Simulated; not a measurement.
# SiWO5: the cost of one run

Program: an electronic-structure code. Level of theory: DFT PBE, scalar-relativistic, plane waves, PAW. These are calculated values, not measurements.

3 further runs of the same task are left out: 3 set aside as unsound or not needed. Runs told in other sessions of the task aren't counted.

## (1) The system as given

It takes space group P4/mmm (No. 123, tetragonal). Conventional cell: a = 3.491 Å, b = 3.491 Å, c = 5.644 Å, α = 90.00°, β = 90.00°, γ = 90.00°. Around Si (site symmetry 4/mmm) lie 8 O at 2.07 Å. Around W (site symmetry 4/mmm) lie 12 O at 2.44 to 2.47 Å. O (site symmetry 4/mmm) is surrounded by 8 O at 2.44 Å and 4 W at 2.47 Å. O (site symmetry 2mm) is surrounded by 2 Si at 2.07 Å and 7 O at 2.24 to 2.47 Å and 2 W at 2.44 Å.

Coordinates:

```cif
data_structure
_symmetry_space_group_name_H-M 'P4/mmm'
_symmetry_Int_Tables_number 123
_cell_length_a 3.4909
_cell_length_b 3.4909
_cell_length_c 5.6438
_cell_angle_alpha 90.000
_cell_angle_beta 90.000
_cell_angle_gamma 90.000
_cell_volume 68.78
loop_
_atom_site_label
_atom_site_type_symbol
_atom_site_symmetry_multiplicity
_atom_site_Wyckoff_symbol
_atom_site_fract_x
_atom_site_fract_y
_atom_site_fract_z
_atom_site_occupancy
Si1 Si 1 b 0.00000 0.00000 0.50000 1
W1 W 1 a 0.00000 0.00000 0.00000 1
O1 O 1 c 0.50000 0.50000 0.00000 1
O2 O 4 i 0.00000 0.50000 0.30190 1
```

This is candidate A: TbIn5Rh type (P4/mmm, No. 123).

(A quick probe on a coarse mesh, which set the mesh and smearing, is not shown.)

## (3) Rough relaxation on the coarse mesh (candidate A)

Input file input.yaml:

```yaml
crystal:
  lattice:
    - [3.4908714396, 0.0, 0.0]
    - [0.0, 3.4908714396, 0.0]
    - [0.0, 0.0, 5.6438284557]
  atoms:
    - { symbol: Si, position: [0.0, 0.0, 0.5] }
    - { symbol: W, position: [0.0, 0.0, 0.0], spin: -0.16 }
    - { symbol: O, position: [0.5, 0.5, 0.0], spin: 0.59 }
    - { symbol: O, position: [0.0, 0.5, 0.3019], spin: 0.16 }
    - { symbol: O, position: [0.5, 0.0, 0.3019], spin: 0.16 }
    - { symbol: O, position: [0.0, 0.5, 0.6981], spin: 0.16 }
    - { symbol: O, position: [0.5, 0.0, 0.6981], spin: 0.16 }
basis:
  ecutwfc: 420
kpoints:
  mp_grid: { grid: [6, 6, 4] }
hamiltonian:
  xc: pbe
scf:
  occupations: { method: gaussian, width: 0.1 }
  lower_state_search: "off"
output:
  forces: true
  stress: true
  eigenvalues: true
  populations: true
magnetization:
  spin_polarized: true
relax:
  adjacent_minimum: "off"
  f_tol: 0.04
  max_steps: 70
  cell: { stress_tol: 0.4 }
```

Launch:

```console
> dft run input.yaml --threads 1 --pin off --max-ram 2560MiB --backend cpu --events-out ev --progress --plain --runs-dir out
```

What time and memory should one allow on 1 thread of Arm Neoverse V1, shared host?

About 2.2 min, with a peak of 0.41 GiB.
